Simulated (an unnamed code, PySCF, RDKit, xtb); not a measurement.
# C3H8O4S: which of the isomers drawn lies lowest?, part 3 of 3

Which of a sample of isomers of C3H8O4S is the most stable in the gas at 298.15 K, and what are its properties? The sample is small against all isomers, and the most stable one of this formula need not be in it.

xtb, the unnamed code and PySCF; isolated molecules. Earlier steps stand in the parts before.

## 15. NMR shieldings (GIAO PBE0/pcSseg-1)

An in-house driver calls PySCF's response routines at GIAO PBE0/pcSseg-1; it has no typed input.

Standard output:

```text
coarse grid: 14192 points
cycle   1  E = -817.0958480964  dE =  1.726e+00  |g| = 1.344e+00  |ddm| = 3.702e+00
cycle   2  E = -816.4532541714  dE =  6.426e-01  |g| = 2.323e+00  |ddm| = 2.721e+00
cycle   3  E = -817.4047260684  dE = -9.515e-01  |g| = 2.718e-01  |ddm| = 1.931e+00
cycle   4  E = -817.4177063098  dE = -1.298e-02  |g| = 1.073e-01  |ddm| = 2.631e-01
cycle   5  E = -817.4194879164  dE = -1.782e-03  |g| = 3.324e-02  |ddm| = 8.056e-02
cycle   6  E = -817.4197215922  dE = -2.337e-04  |g| = 6.020e-03  |ddm| = 2.916e-02
cycle   7  E = -817.4197289171  dE = -7.325e-06  |g| = 1.643e-03  |ddm| = 5.986e-03
final grid: 133184 points
cycle   8  E = -817.5106818452  dE = -3.253e-05  |g| = 1.322e-02  |ddm| = 2.806e-02
cycle   9  E = -817.5106415432  dE =  4.030e-05  |g| = 1.948e-02  |ddm| = 2.455e-02
cycle  10  E = -817.5107154917  dE = -7.395e-05  |g| = 2.159e-03  |ddm| = 1.513e-02
cycle  11  E = -817.5107163393  dE = -8.476e-07  |g| = 4.673e-04  |ddm| = 1.874e-03
cycle  12  E = -817.5107163730  dE = -3.370e-08  |g| = 2.137e-04  |ddm| = 4.908e-04
cycle  13  E = -817.5107163811  dE = -8.129e-09  |g| = 5.028e-05  |ddm| = 1.741e-04
cycle  14  E = -817.5107163815  dE = -4.000e-10  |g| = 2.251e-05  |ddm| = 4.668e-05
converged SCF energy = -817.5107163815

GIAO shielding tensors (ppm)
atom      isotropic    diamagn.    paramagn.     s11        s22        s33       span
  0 C      160.966     249.664     -88.698    145.133    157.185    180.581     35.448
  1 C      117.945     244.066    -126.121     95.890    106.942    151.003     55.113
  2 C      115.771     258.644    -142.872     94.809    109.298    143.207     48.397
  3 O      270.640     393.010    -122.370    248.535    271.419    291.966     43.431
  4 O       68.654     403.096    -334.442     26.736     70.422    108.803     82.067
  5 O       61.464     400.144    -338.680     13.127     62.162    109.101     95.974
  6 O       97.065     392.251    -295.186     -3.879     17.193    277.880    281.759
  7 S      149.118    1051.179    -902.060      0.924    129.374    317.056    316.132
  8 H       30.121      29.995       0.126     26.020     28.064     36.279     10.259
  9 H       29.566      30.960      -1.394     25.536     30.541     32.622      7.085
 10 H       29.608      28.493       1.114     25.724     26.995     36.104     10.379
 11 H       27.351      30.329      -2.978     24.480     25.621     31.953      7.473
 12 H       28.103      34.190      -6.086     17.578     27.172     39.560     21.982
 13 H       27.643      31.964      -4.321     23.943     27.853     31.132      7.189
 14 H       28.255      31.949      -3.694     25.240     27.745     31.780      6.540
 15 H       26.347      28.307      -1.960     21.746     22.167     35.129     13.383
```

Isotropic shieldings, averaged over atoms that the bond graph makes equivalent (absolute, not shifts):

| atoms | shielding (ppm) |
| --- | --- |
| C1 | 161.0 |
| C2 | 117.9 |
| C3 | 115.8 |
| O4 | 270.6 |
| O5, O6 | 65.1 |
| O7 | 97.1 |
| S8 | 149.1 |
| H9, H10, H11 | 29.76 |
| H12 | 27.35 |
| H13 | 28.10 |
| H14, H15 | 27.95 |
| H16 | 26.35 |

## 16. The cation at the same geometry (PBE0/def2-SVPD)

The input, input.yaml:

```yaml
crystal:
  periodic: [false, false, false]
  atoms:
    - {symbol: C, position_ang: [0.093639, 0.456193, -2.095237]}
    - {symbol: C, position_ang: [0.559962, 0.928944, -0.717572]}
    - {symbol: C, position_ang: [-0.517020, 0.802021, 0.380021]}
    - {symbol: O, position_ang: [1.761525, 0.321397, -0.315742]}
    - {symbol: O, position_ang: [0.033117, -1.777810, 0.539344]}
    - {symbol: O, position_ang: [-2.244490, -1.129151, -0.385688]}
    - {symbol: O, position_ang: [-1.749714, -0.854409, 2.042470]}
    - {symbol: S, position_ang: [-1.126638, -0.886719, 0.524132]}
    - {symbol: H, position_ang: [-0.825811, 0.972136, -2.413016]}
    - {symbol: H, position_ang: [-0.107737, -0.625909, -2.098609]}
    - {symbol: H, position_ang: [0.886540, 0.656833, -2.829692]}
    - {symbol: H, position_ang: [0.775073, 2.010179, -0.774757]}
    - {symbol: H, position_ang: [1.567936, -0.613443, -0.131537]}
    - {symbol: H, position_ang: [-0.083397, 1.045338, 1.359556]}
    - {symbol: H, position_ang: [-1.404186, 1.422950, 0.192394]}
    - {symbol: H, position_ang: [-2.691693, -1.085489, 1.961967]}
basis:
  gaussian: {orbitals: def2-SVPD}
total_charge: 1
magnetization: {spin_polarized: true, initial_magnetization: 1}
hamiltonian: {xc: {name: PBE0}}
```

Launch:

```console
$ dft run input.yaml --threads 4 --pin off --max-ram 7830MiB --events-out events.jsonl --progress --plain --runs-dir runs
```

Standard output (excerpt; [...] marks lines left out):

```text
Warning: RAYON_NUM_THREADS=4 ignored (pool sized by the plan → 4); use --threads N
[... 2 set-up lines as earlier in the session ...]
[...]
2034 factors; their error is unknown
[...]
mean field -22225.89267851 eV, -816.7864906840 hartree, gradient 7.8e-6 eV, S^2 0.754850; 8 other end points of the search recorded, 0 dependent functions left out
reference -22225.89272654 eV, -816.7864924490 hartree; 37, 36 occupied and 206, 207 virtual orbitals, 2034 factors
Total energy: -22225.89272654 eV, -816.7864924490 hartree
```

Wall time 60 s (4 threads of Arm Neoverse V1, shared host); peak memory 1.7 GiB.

Difference from the parent: 10.57 eV.

## 17. The anion at the same geometry (PBE0/def2-SVPD)

Changes to input.yaml since step 16:

```diff
@@ -21,4 +21,5 @@
   gaussian: {orbitals: def2-SVPD}
-total_charge: 1
+total_charge: -1
 magnetization: {spin_polarized: true, initial_magnetization: 1}
 hamiltonian: {xc: {name: PBE0}}
+scf: {lower_state_search: off}
```

Launch:

```console
$ dft run input.yaml --threads 4 --pin off --max-ram 7830MiB --events-out events.jsonl --progress --plain --runs-dir runs
```

Standard output (excerpt; [...] marks lines left out):

```text
Warning: RAYON_NUM_THREADS=4 ignored (pool sized by the plan → 4); use --threads N
[... 2 set-up lines as earlier in the session ...]
[...]
2034 factors; their error is unknown
[...]
mean field -22235.59745816 eV, -817.1431347580 hartree, gradient 4.4e-6 eV, S^2 0.750270; 0 other end points of the search recorded, 0 dependent functions left out
reference -22235.59750352 eV, -817.1431364250 hartree; 38, 37 occupied and 205, 206 virtual orbitals, 2034 factors
Total energy: -22235.59750352 eV, -817.1431364250 hartree
Checks for a lower state left out: stability, starts, cluster_reference, orbital_swaps, neighbouring_geometries, increment
```

Run time: 10 s. Hardware: 4 threads of Arm Neoverse V1, shared host; peak memory 1.1 GiB.

Parent less the species with the added electron: -0.87 eV. The extra electron isn't bound at this geometry, so the number measures the basis, not the molecule.

## 18. The triplet at the same geometry (PBE0/def2-SVPD)

The input, input.yaml:

```yaml
crystal:
  periodic: [false, false, false]
  atoms:
    - symbol: C
      position_ang: [0.093639, 0.456193, -2.095237]
    - symbol: C
      position_ang: [0.559962, 0.928944, -0.717572]
    - symbol: C
      position_ang: [-0.517020, 0.802021, 0.380021]
    - symbol: O
      position_ang: [1.761525, 0.321397, -0.315742]
    - symbol: O
      position_ang: [0.033117, -1.777810, 0.539344]
    - symbol: O
      position_ang: [-2.244490, -1.129151, -0.385688]
    - symbol: O
      position_ang: [-1.749714, -0.854409, 2.042470]
    - symbol: S
      position_ang: [-1.126638, -0.886719, 0.524132]
    - symbol: H
      position_ang: [-0.825811, 0.972136, -2.413016]
    - symbol: H
      position_ang: [-0.107737, -0.625909, -2.098609]
    - symbol: H
      position_ang: [0.886540, 0.656833, -2.829692]
    - symbol: H
      position_ang: [0.775073, 2.010179, -0.774757]
    - symbol: H
      position_ang: [1.567936, -0.613443, -0.131537]
    - symbol: H
      position_ang: [-0.083397, 1.045338, 1.359556]
    - symbol: H
      position_ang: [-1.404186, 1.422950, 0.192394]
    - symbol: H
      position_ang: [-2.691693, -1.085489, 1.961967]
basis:
  gaussian:
    orbitals: def2-SVPD
magnetization:
  spin_polarized: true
  initial_magnetization: 2
hamiltonian:
  xc: {name: PBE0}
```

Launch:

```console
$ dft run input.yaml --threads 4 --pin off --max-ram 7830MiB --events-out events.jsonl --progress --plain --runs-dir runs
```

Standard output (excerpt; [...] marks lines left out):

```text
Warning: RAYON_NUM_THREADS=4 ignored (pool sized by the plan → 4); use --threads N
[... 2 set-up lines as earlier in the session ...]
[...]
2034 factors; their error is unknown
[...]
mean field -22229.05906646 eV, -816.9028532951 hartree, gradient 1.1e-5 eV, S^2 2.009549; 8 other end points of the search recorded, 0 dependent functions left out
reference -22229.05911410 eV, -816.9028550457 hartree; 38, 36 occupied and 205, 207 virtual orbitals, 2034 factors
Total energy: -22229.05911410 eV, -816.9028550457 hartree
```

Wall time 79 s (4 threads of Arm Neoverse V1, shared host); peak memory 1.7 GiB.

It lies 7.41 eV above the singlet.

## 19. Summary of results

This closing draws on all 3 parts.

| quantity | value |
| --- | --- |
| lowest structure found | C[C@H](O)CS(=O)(=O)O, singlet |
| next finalist | CS(=O)(=O)OCCO, singlet, 10.0 kcal/mol higher in G |
| share at equilibrium, among the finalists | 100.0 % |
| funnel | 30 starts, 30 minima at GFN2-xTB, 15 screening runs, 6 relaxed, 5 ranked |
| dipole moment (PBE0/def2-SVPD) | 3.51 D |
| HOMO energy (PBE0/def2-SVPD) | -8.33 eV |
| LUMO energy (PBE0/def2-SVPD) | -0.21 eV |
| HOMO–LUMO gap (PBE0/def2-SVPD) | 8.13 eV |
| lowest excitation (TD-PBE0/def2-SVPD) | 7.25 eV (f = 0.012) |
| strongest of the states computed, same level | 7.82 eV (f = 0.042) |
| lowest triplet excitation, same level, Tamm-Dancoff | 7.15 eV |
| vertical ionisation energy | 10.57 eV |
| vertical electron affinity | -0.87 eV (unbound: the value depends on the basis) |
| vertical triplet less singlet | +7.41 eV |

The lowest structure found is `C[C@H](O)CS(=O)(=O)O`. Among the finalists first place is clear (10.0 kcal/mol); structures outside the list aren't covered. GFN2-xTB, r2SCAN-D4/def2-SVP, B3LYP-D3(BJ)/def2-SVP, HF/def2-SVP and MP2/def2-SVP already put its bonding pattern lowest among the structures in one piece; HF/STO-3G favours the singlet COCOS(C)(=O)=O (c588c, not a finalist). 11 minima inside the window were never screened. Lowest found is not proven lowest: the search is finite, and each finalist counts with one conformer. Only 9 drawn patterns were tried, so whole families of isomers are missing, and the result ranks this sample alone.
